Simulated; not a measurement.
Predict the output of the script below (unnamed code through its Python package).

`ip_h7opsi2.py`
```python
# -*- coding: utf-8 -*-
"""Removing and adding an electron on H7OPSi2 at fixed geometry."""

import dft as az
from ase import Atoms


def energy(molecule, charge=0, unpaired=0):
    calc = (
        molecule.calculation()
        .basis(gaussian="def2-SVPD")
        .correlation("MP2")
    )
    if charge:
        calc = calc.charge(charge)
    if unpaired:
        calc = calc.spin("collinear", total=unpaired)
    return calc.run().report["free_energy_ev"]


def main():
    atoms = Atoms(["Si", "O", "Si", "P", "H", "H", "H", "H", "H", "H", "H"], positions=[
        (-1.6527, 0.5914, 0.4832),
        (-1.1664, -0.9309, -0.1566),
        (0.5421, -1.0275, 0.0438),
        (1.5642, 0.0041, -1.6222),
        (-1.0414, 1.6898, -0.2809),
        (-3.1139, 0.7107, 0.3734),
        (-1.2857, 0.6935, 1.905),
        (0.9833, -0.4665, 1.3327),
        (0.9351, -2.4439, 0.0198),
        (1.3532, 1.3292, -1.0665),
        (2.8823, -0.15, -1.0318),
    ])
    molecule = az.Crystal.molecule_from_ase(atoms)

    # delta-SCF style differences, no relaxation
    parent = energy(molecule, 0, 0)
    cation = energy(molecule, 1, 1)
    print(f"E(N)   = {parent:.5f} eV")
    print(f"E(N-1) = {cation:.5f} eV  (1 unpaired)")
    print(f"vertical ionisation energy {cation - parent:.3f} eV")
    anion = energy(molecule, -1, 1)
    print(f"E(N+1) = {anion:.5f} eV  (1 unpaired)")
    print(f"vertical electron affinity {parent - anion:.3f} eV" + ("" if anion < parent else " (unbound in this basis)"))
    print(f"fundamental gap IP - EA = {cation + anion - 2 * parent:.3f} eV")


if __name__ == "__main__":
    main()
```

Running `python ip_h7opsi2.py` prints:
```text
E(N)   = -27151.67862 eV
E(N-1) = -27141.99442 eV  (1 unpaired)
vertical ionisation energy 9.684 eV
E(N+1) = -27150.19217 eV  (1 unpaired)
vertical electron affinity -1.486 eV (unbound in this basis)
fundamental gap IP - EA = 11.171 eV
```

At this unrelaxed geometry removing an electron costs 9.68 eV and an added one is unbound in this basis (by 1.49 eV).

Caveats:
- Total energies depend on the basis set; only differences at equal settings carry meaning.
- The geometry is a force-field or estimated start, not a minimum of this method, and the basis set is short of its limit. All parts are taken at fixed geometry, without zero-point energy. At an unrelaxed start these energies can be a whole eV from those at the minimum, and a small affinity can change sign.
- A negative electron affinity means that the anion is unbound here; its size hangs on the basis and tends to about zero as the basis grows, and so does its part in any gap built on it.
- The whole script took 80 s on 1 thread of Arm Neoverse V1, with other jobs on the host, peak memory 0.55 GiB.

(A comment or docstring line of the script was reworded after the run, the code is as it ran; lines on the test bed's own set-up are left out of the output.)
